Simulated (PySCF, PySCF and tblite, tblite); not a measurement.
# C5H7BO2: telling isomers apart by computed NMR, part 2 of 4

PySCF and tblite. Atoms count from 0.

## 6. GFN2-xTB relaxation, isomer B, conformer 1

What the job is given:

```
{"job": {"xc": "GFN2-xTB", "basis": "xTB", "kind": "relax"}, "charge": 0, "multiplicity": 1}
C      3.137200    -0.280500    -1.224600
C      2.044300    -0.307600    -0.697600
C      0.767000    -0.357000    -0.042200
C      0.714800    -0.374900     1.448800
C     -0.344100    -0.372800    -0.810600
B     -1.844600    -0.421800    -0.319600
O     -2.913600    -0.478500    -1.308100
O     -2.174500    -0.398700     1.108100
H      4.081100    -0.250500    -1.693000
H      0.188300     0.517400     1.844900
H      1.738900    -0.388200     1.882000
H      0.194700    -1.303800     1.808400
H     -0.229600    -0.355200    -1.885800
H     -3.060200    -1.450100    -1.455700
H     -2.304100     0.564200     1.323100
```

The program printed:

```text
step      E/eV     max force
  0    -641.62071    2.597
  1    -641.85187    2.011
  2    -641.85462    4.452
  3    -641.99034    0.941
  4    -642.00882    0.428
  5    -642.02558    0.259
  6    -642.03635    0.258
  7    -642.04253    0.239
  8    -642.05015    0.178
  9    -642.05535    0.190
 10    -642.06016    0.177
 11    -642.06447    0.230
 12    -642.07021    0.312
 13    -642.08070    0.436
 14    -642.09269    1.297
 15    -642.11963    0.695
 16    -642.19643    0.747
 17    -642.13144    3.422
 18    -642.30580    1.084
 19    -642.38801    0.767
 20    -642.45615    1.674
 21    -642.53491    1.342
 22    -642.68824    1.001
 23    -642.72813    0.694
 24    -642.76031    1.701
 25    -642.76145    1.732
 26    -642.81748    0.536
 27    -642.83094    0.467
 28    -642.86185    0.449
 29    -642.87374    0.427
 30    -642.89697    0.289
 31    -642.90414    0.215
 32    -642.91189    0.182
 33    -642.91640    0.155
 34    -642.91931    0.104
 35    -642.92079    0.105
 36    -642.92228    0.098
 37    -642.92369    0.083
 38    -642.92468    0.077
 39    -642.92529    0.083
 40    -642.92585    0.085
 41    -642.92665    0.115
 42    -642.92787    0.122
 43    -642.92953    0.125
 44    -642.93130    0.159
 45    -642.93278    0.105
 46    -642.93380    0.073
 47    -642.93450    0.092
 48    -642.93519    0.085
 49    -642.93609    0.096
 50    -642.93695    0.058
 51    -642.93758    0.069
 52    -642.93819    0.073
 53    -642.93893    0.078
 54    -642.93992    0.091
 55    -642.94095    0.079
 56    -642.94177    0.095
 57    -642.94238    0.080
 58    -642.94293    0.056
 59    -642.94339    0.045
 60    -642.94369    0.035
 61    -642.94369    0.035
 62    -642.94379    0.039
 63    -642.94403    0.189
 64    -642.94428    0.086
 65    -642.94440    0.043
 66    -642.94463    0.038
 67    -642.94503    0.098
 68    -642.94534    0.090
 69    -642.94557    0.050
 70    -642.94580    0.043
 71    -642.94610    0.097
 72    -642.94647    0.115
 73    -642.94681    0.081
 74    -642.94704    0.040
 75    -642.94724    0.060
 76    -642.94747    0.083
 77    -642.94773    0.069
 78    -642.94799    0.044
 79    -642.94828    0.051
 80    -642.94858    0.085
 81    -642.94886    0.077
 82    -642.94910    0.038
 83    -642.94933    0.045
 84    -642.94961    0.078
 85    -642.94992    0.091
 86    -642.95019    0.061
 87    -642.95040    0.038
 88    -642.95062    0.075
 89    -642.95092    0.108
 90    -642.95132    0.103
 91    -642.95175    0.072
 92    -642.95217    0.058
 93    -642.95266    0.109
 94    -642.95331    0.155
 95    -642.95409    0.142
 96    -642.95490    0.082
 97    -642.95566    0.092
 98    -642.95643    0.123
 99    -642.95706    0.134
100    -642.95781    0.091
101    -642.95834    0.062
102    -642.95886    0.084
103    -642.95913    0.081
104    -642.95970    0.045
105    -642.96010    0.070
106    -642.96043    0.075
107    -642.96063    0.069
108    -642.96080    0.040
109    -642.96091    0.028
110    -642.96100    0.043
111    -642.96116    0.063
112    -642.96135    0.056
113    -642.96152    0.030
114    -642.96164    0.022
115    -642.96173    0.037
116    -642.96185    0.045
117    -642.96206    0.045
118    -642.96242    0.070
119    -642.96256    0.100
120    -642.96335    0.070
121    -642.96397    0.065
122    -642.96484    0.067
123    -642.96523    0.050
124    -642.96585    0.073
125    -642.96628    0.116
126    -642.96693    0.105
127    -642.96750    0.075
128    -642.96797    0.063
129    -642.96840    0.227
130    -642.96925    0.126
131    -642.96995    0.095
132    -642.97081    0.132
133    -642.97144    0.049
134    -642.97185    0.039
135    -642.97226    0.040
136    -642.97275    0.058
137    -642.97325    0.065
138    -642.97376    0.063
139    -642.97428    0.046
140    -642.97478    0.048
141    -642.97522    0.071
142    -642.97564    0.053
143    -642.97616    0.052
144    -642.97706    0.064
145    -642.97782    0.067
146    -642.97856    0.065
147    -642.97903    0.067
148    -642.97946    0.072
149    -642.97999    0.066
150    -642.98106    0.098
151    -642.98212    0.135
152    -642.98326    0.116
153    -642.98382    0.077
154    -642.98423    0.055
155    -642.98448    0.046
156    -642.98470    0.035
157    -642.98514    0.040
158    -642.98551    0.044
159    -642.98591    0.041
160    -642.98618    0.043
161    -642.98643    0.044
162    -642.98668    0.039
163    -642.98695    0.050
164    -642.98723    0.040
165    -642.98745    0.037
166    -642.98768    0.035
167    -642.98789    0.029
168    -642.98808    0.029
169    -642.98824    0.028
170    -642.98839    0.029
171    -642.98854    0.030
172    -642.98867    0.029
173    -642.98878    0.031
174    -642.98887    0.022
175    -642.98893    0.018
176    -642.98898    0.013
177    -642.98902    0.014
178    -642.98906    0.015
179    -642.98909    0.018
180    -642.98911    0.017
181    -642.98915    0.022
182    -642.98920    0.026
183    -642.98926    0.021
184    -642.98931    0.016
185    -642.98934    0.014
186    -642.98937    0.016
187    -642.98939    0.013
188    -642.98941    0.011
189    -642.98943    0.009
190    -642.98945    0.013
191    -642.98946    0.014
192    -642.98947    0.016
193    -642.98948    0.009
194    -642.98949    0.007
195    -642.98949    0.007
196    -642.98950    0.007
197    -642.98950    0.006
198    -642.98951    0.005
199    -642.98951    0.004
200    -642.98951    0.003
```

Relaxing gained 1.369 eV and moved the atoms by 0.64 Å on average (rms).

**GFN2-xTB relaxation, isomer B, conformer 2**

What the job is given:

```
{"job": {"xc": "GFN2-xTB", "basis": "xTB", "kind": "relax"}, "charge": 0, "multiplicity": 1}
C      3.264300     0.780400     0.309900
C      2.116500     0.395300     0.187300
C      0.773500    -0.083400     0.063900
C      0.545300    -1.447800    -0.515100
C     -0.238700     0.726600     0.458100
B     -1.786800     0.403700     0.387100
O     -2.286600    -0.852000    -0.156000
O     -2.725200     1.392700     0.908100
H      4.256300     1.124600     0.411700
H     -0.039500    -1.391100    -1.445500
H      0.005700    -2.091900     0.227200
H      1.511100    -1.951200    -0.736300
H      0.001600     1.705400     0.866100
H     -2.447400    -0.668500    -1.113600
H     -2.954600     1.965100     0.125000
```

The program printed:

```text
step      E/eV     max force
  0    -641.54928    2.608
  1    -641.74217    2.885
  2    -641.74975    3.874
  3    -641.88431    0.800
  4    -641.90261    0.408
  5    -641.92573    0.516
  6    -641.94741    0.512
  7    -641.97494    0.630
  8    -642.02181    0.903
  9    -642.07655    1.233
 10    -642.18216    1.053
 11    -642.27598    0.959
 12    -642.24058    2.444
 13    -642.41371    0.630
 14    -642.46820    0.575
 15    -642.55369    1.151
 16    -642.60410    0.673
 17    -642.65304    0.580
 18    -642.72726    0.574
 19    -642.76146    0.548
 20    -642.78875    0.369
 21    -642.80202    0.350
 22    -642.81329    0.305
 23    -642.82662    0.408
 24    -642.83613    0.298
 25    -642.84134    0.156
 26    -642.84502    0.153
 27    -642.84778    0.139
 28    -642.84943    0.109
 29    -642.85080    0.089
 30    -642.85221    0.093
 31    -642.85369    0.096
 32    -642.85506    0.113
 33    -642.85625    0.109
 34    -642.85731    0.094
 35    -642.85845    0.093
 36    -642.85986    0.087
 37    -642.86160    0.094
 38    -642.86363    0.121
 39    -642.86591    0.148
 40    -642.86860    0.150
 41    -642.87198    0.201
 42    -642.87575    0.193
 43    -642.87875    0.126
 44    -642.88058    0.102
 45    -642.88185    0.087
 46    -642.88298    0.069
 47    -642.88382    0.061
 48    -642.88425    0.048
 49    -642.88447    0.036
 50    -642.88447    0.036
 51    -642.88457    0.041
 52    -642.88479    0.181
 53    -642.88503    0.049
 54    -642.88510    0.033
 55    -642.88526    0.029
 56    -642.88544    0.054
 57    -642.88557    0.038
 58    -642.88572    0.026
 59    -642.88586    0.029
 60    -642.88601    0.035
 61    -642.88617    0.036
 62    -642.88632    0.028
 63    -642.88642    0.028
 64    -642.88649    0.025
 65    -642.88654    0.018
 66    -642.88658    0.018
 67    -642.88662    0.015
 68    -642.88666    0.018
 69    -642.88670    0.021
 70    -642.88674    0.016
 71    -642.88678    0.014
 72    -642.88680    0.012
 73    -642.88683    0.013
 74    -642.88685    0.014
 75    -642.88687    0.012
 76    -642.88688    0.009
 77    -642.88689    0.009
 78    -642.88690    0.010
 79    -642.88691    0.009
 80    -642.88692    0.010
 81    -642.88694    0.014
 82    -642.88696    0.016
 83    -642.88699    0.019
 84    -642.88703    0.019
 85    -642.88707    0.020
 86    -642.88711    0.023
 87    -642.88715    0.017
 88    -642.88719    0.019
 89    -642.88723    0.020
 90    -642.88726    0.017
 91    -642.88728    0.014
 92    -642.88729    0.006
 93    -642.88730    0.005
 94    -642.88730    0.006
 95    -642.88731    0.009
 96    -642.88732    0.009
 97    -642.88733    0.006
 98    -642.88733    0.007
 99    -642.88734    0.009
100    -642.88735    0.013
101    -642.88737    0.014
102    -642.88739    0.010
103    -642.88740    0.012
104    -642.88741    0.011
105    -642.88743    0.013
106    -642.88746    0.017
107    -642.88750    0.016
108    -642.88755    0.019
109    -642.88761    0.024
110    -642.88770    0.031
111    -642.88790    0.045
112    -642.88824    0.074
113    -642.88863    0.107
114    -642.88672    0.287
115    -642.88957    0.050
116    -642.88984    0.123
117    -642.88979    0.153
118    -642.89040    0.034
119    -642.89062    0.039
120    -642.88998    0.217
121    -642.89132    0.046
122    -642.89170    0.050
123    -642.88989    0.317
124    -642.89274    0.029
125    -642.89318    0.037
126    -642.89082    0.325
127    -642.89378    0.042
128    -642.89413    0.050
129    -642.89142    0.354
130    -642.89473    0.051
131    -642.89511    0.057
132    -642.89210    0.390
133    -642.89590    0.052
134    -642.89637    0.056
135    -642.89460    0.356
136    -642.89743    0.052
137    -642.89796    0.061
138    -642.89767    0.273
139    -642.89926    0.066
140    -642.89979    0.069
141    -642.90017    0.228
142    -642.90167    0.050
143    -642.90235    0.050
144    -642.90230    0.260
145    -642.90415    0.051
146    -642.90480    0.050
147    -642.90344    0.316
148    -642.90622    0.052
149    -642.90688    0.053
150    -642.90657    0.273
151    -642.90887    0.054
152    -642.90957    0.060
153    -642.91081    0.181
154    -642.91176    0.073
155    -642.91239    0.048
156    -642.91342    0.080
157    -642.91381    0.049
158    -642.91417    0.047
159    -642.91457    0.046
160    -642.91488    0.040
161    -642.91520    0.070
162    -642.91560    0.054
163    -642.91595    0.042
164    -642.91639    0.026
165    -642.91653    0.028
166    -642.91671    0.029
167    -642.91681    0.027
168    -642.91690    0.027
169    -642.91698    0.024
170    -642.91703    0.020
171    -642.91707    0.018
172    -642.91712    0.020
173    -642.91718    0.020
174    -642.91724    0.028
175    -642.91732    0.034
176    -642.91742    0.035
177    -642.91753    0.030
178    -642.91760    0.086
179    -642.91771    0.033
180    -642.91782    0.041
181    -642.91806    0.030
182    -642.91818    0.030
183    -642.91832    0.029
184    -642.91843    0.037
185    -642.91860    0.039
186    -642.91882    0.034
187    -642.91910    0.034
188    -642.91937    0.034
189    -642.91958    0.031
190    -642.91973    0.029
191    -642.91986    0.028
192    -642.91997    0.024
193    -642.92009    0.020
194    -642.92015    0.016
195    -642.92019    0.014
196    -642.92022    0.012
197    -642.92024    0.010
198    -642.92028    0.008
199    -642.92029    0.011
200    -642.92031    0.011
201    -642.92033    0.011
202    -642.92034    0.007
203    -642.92035    0.006
204    -642.92035    0.006
205    -642.92036    0.007
206    -642.92037    0.008
207    -642.92037    0.007
208    -642.92038    0.007
209    -642.92038    0.004
210    -642.92039    0.004
211    -642.92039    0.004
```

Gain 1.371 eV; displacement 0.58 Å root mean square.

## 7. Shieldings, isomer B, conformer 1: B3LYP/pcSseg-1 in benzene

What the job is given:

```
{"job": {"xc": "B3LYP", "basis": "pcSseg-1", "solvent": "benzene", "kind": "nmr", "pop": false}, "charge": 0, "multiplicity": 1}
C      3.059239    -0.330231    -1.279281
C      2.002166    -0.334640    -0.708325
C      0.761656    -0.335429    -0.021921
C      0.864514    -0.164768     1.460513
C     -0.384721    -0.481853    -0.707725
B     -1.854448    -0.508994    -0.168426
O     -2.912522    -0.657348    -1.023661
O     -2.155221    -0.389667     1.147589
H      3.980132    -0.328121    -1.782546
H      1.366097     0.774999     1.690319
H      1.463277    -0.970740     1.884374
H     -0.122914    -0.170496     1.907209
H     -0.277081    -0.594744    -1.784324
H     -2.696420    -0.740589    -1.950270
H     -3.098169    -0.425372     1.314565
```

The program printed:

```text
coarse grid: 13032 points
cycle   1  E = -369.7935639579  dE =  1.165e+00  |g| = 1.002e+00  |ddm| = 3.683e+00
cycle   2  E = -369.6104206188  dE =  1.831e-01  |g| = 1.429e+00  |ddm| = 1.960e+00
cycle   3  E = -369.9760074290  dE = -3.656e-01  |g| = 1.305e-01  |ddm| = 1.278e+00
cycle   4  E = -369.9796748921  dE = -3.667e-03  |g| = 3.691e-02  |ddm| = 1.483e-01
cycle   5  E = -369.9798639425  dE = -1.891e-04  |g| = 2.713e-02  |ddm| = 4.949e-02
cycle   6  E = -369.9800412072  dE = -1.773e-04  |g| = 4.587e-03  |ddm| = 2.159e-02
cycle   7  E = -369.9800456831  dE = -4.476e-06  |g| = 1.494e-03  |ddm| = 3.723e-03
final grid: 127272 points
cycle   8  E = -370.0608955689  dE = -4.982e-05  |g| = 5.900e-03  |ddm| = 5.158e-02
cycle   9  E = -370.0608919719  dE =  3.597e-06  |g| = 6.996e-03  |ddm| = 1.153e-02
cycle  10  E = -370.0609041840  dE = -1.221e-05  |g| = 1.036e-03  |ddm| = 6.541e-03
cycle  11  E = -370.0609044370  dE = -2.530e-07  |g| = 2.652e-04  |ddm| = 1.078e-03
cycle  12  E = -370.0609044534  dE = -1.637e-08  |g| = 9.220e-05  |ddm| = 3.067e-04
cycle  13  E = -370.0609044557  dE = -2.319e-09  |g| = 1.433e-05  |ddm| = 1.067e-04
cycle  14  E = -370.0609044557  dE = -4.138e-11  |g| = 6.518e-06  |ddm| = 1.570e-05
converged SCF energy = -370.0609044557

GIAO shielding tensors (ppm)
atom      isotropic    diamagn.    paramagn.     s11        s22        s33       span
  0 C       94.629     258.107    -163.478     42.866     45.901    195.121    152.254
  1 C       90.182     253.821    -163.639    -22.715     -6.527    299.788    322.503
  2 C       29.982     258.554    -228.572    -92.421     31.966    150.402    242.823
  3 C      158.121     247.393     -89.272    138.458    155.906    180.000     41.541
  4 C       44.774     256.035    -211.262    -66.187     54.103    146.405    212.592
  5 B       71.789     193.872    -122.082     61.274     64.337     89.758     28.484
  6 O      208.094     386.647    -178.553    106.397    253.892    263.993    157.596
  7 O      219.157     388.472    -169.315    128.378    255.199    273.894    145.515
  8 H       28.845      34.069      -5.224     25.054     25.400     36.080     11.026
  9 H       29.992      28.858       1.135     26.561     28.456     34.960      8.399
 10 H       29.984      27.743       2.242     26.574     28.416     34.963      8.389
 11 H       28.033      30.671      -2.638     21.534     28.104     34.462     12.928
 12 H       25.908      33.389      -7.481     22.538     24.130     31.057      8.519
 13 H       27.532      31.965      -4.433     21.545     24.522     36.530     14.985
 14 H       27.369      28.945      -1.576     21.545     23.651     36.910     15.365
```

It took 20 s on 1 thread of Arm Neoverse V2, shared host; peak memory 0.89 GiB.

This run: HOMO -6.84 eV, LUMO -1.50 eV; dipole 1.07 D.

## 8. Shieldings, isomer B, conformer 2: B3LYP/pcSseg-1 in benzene

What the job is given:

```
{"job": {"xc": "B3LYP", "basis": "pcSseg-1", "solvent": "benzene", "kind": "nmr", "pop": false}, "charge": 0, "multiplicity": 1}
C      3.299310     0.605241     0.563707
C      2.157438     0.310948     0.333850
C      0.822487    -0.071896     0.048947
C      0.678758    -1.447232    -0.524806
C     -0.188811     0.776638     0.296510
B     -1.720064     0.578879     0.067907
O     -2.240651    -0.570352    -0.449420
O     -2.505772     1.633557     0.419262
H      4.291519     0.877070     0.770583
H     -0.365642    -1.667971    -0.711393
H      1.090479    -2.182279     0.166418
H      1.239667    -1.519567    -1.456309
H      0.079956     1.740176     0.714503
H     -3.193168    -0.592751    -0.551213
H     -3.449920     1.537529     0.289542
```

The program printed:

```text
coarse grid: 13032 points
cycle   1  E = -369.7861398404  dE =  1.169e+00  |g| = 1.008e+00  |ddm| = 3.691e+00
cycle   2  E = -369.6080973425  dE =  1.780e-01  |g| = 1.421e+00  |ddm| = 1.669e+00
cycle   3  E = -369.9715884702  dE = -3.635e-01  |g| = 1.289e-01  |ddm| = 9.897e-01
cycle   4  E = -369.9751812096  dE = -3.593e-03  |g| = 4.127e-02  |ddm| = 1.446e-01
cycle   5  E = -369.9754725875  dE = -2.914e-04  |g| = 2.671e-02  |ddm| = 5.549e-02
cycle   6  E = -369.9756392230  dE = -1.666e-04  |g| = 5.010e-03  |ddm| = 2.250e-02
cycle   7  E = -369.9756435977  dE = -4.375e-06  |g| = 2.511e-03  |ddm| = 4.618e-03
final grid: 127272 points
cycle   8  E = -370.0573848726  dE = -4.405e-05  |g| = 6.813e-03  |ddm| = 3.052e-02
cycle   9  E = -370.0573678464  dE =  1.703e-05  |g| = 1.078e-02  |ddm| = 1.309e-02
cycle  10  E = -370.0573948889  dE = -2.704e-05  |g| = 2.289e-03  |ddm| = 8.462e-03
cycle  11  E = -370.0573962580  dE = -1.369e-06  |g| = 3.566e-04  |ddm| = 1.965e-03
cycle  12  E = -370.0573962803  dE = -2.235e-08  |g| = 1.975e-04  |ddm| = 4.508e-04
cycle  13  E = -370.0573962894  dE = -9.039e-09  |g| = 4.469e-05  |ddm| = 1.749e-04
cycle  14  E = -370.0573962899  dE = -5.097e-10  |g| = 8.737e-06  |ddm| = 5.288e-05
converged SCF energy = -370.0573962899

GIAO shielding tensors (ppm)
atom      isotropic    diamagn.    paramagn.     s11        s22        s33       span
  0 C       95.214     257.960    -162.746     43.860     46.034    195.749    151.889
  1 C       90.058     252.707    -162.649    -22.693     -6.890    299.757    322.450
  2 C       31.491     259.295    -227.804    -91.161     35.188    150.446    241.607
  3 C      157.856     247.148     -89.292    139.075    154.342    180.151     41.076
  4 C       42.859     252.688    -209.829    -71.272     47.817    152.034    223.306
  5 B       72.439     194.172    -121.732     61.089     67.396     88.833     27.744
  6 O      215.162     389.068    -173.906    133.663    255.021    256.803    123.140
  7 O      206.902     384.973    -178.071    122.123    247.807    250.775    128.652
  8 H       28.871      33.897      -5.026     25.067     25.397     36.149     11.082
  9 H       28.160      30.654      -2.493     21.698     28.201     34.582     12.884
 10 H       29.992      28.193       1.798     26.586     28.478     34.911      8.325
 11 H       29.991      28.193       1.798     26.602     28.454     34.917      8.315
 12 H       25.621      31.764      -6.142     22.327     23.775     30.762      8.435
 13 H       27.995      30.416      -2.421     22.472     23.883     37.629     15.157
 14 H       28.012      29.582      -1.570     22.620     23.989     37.426     14.806
```

It took 19 s on 1 thread of Arm Neoverse V2, shared host; peak memory 0.9 GiB.

This run: HOMO -6.71 eV, LUMO -1.37 eV; dipole 3.11 D.

(Part 2 of 4 ends here.)
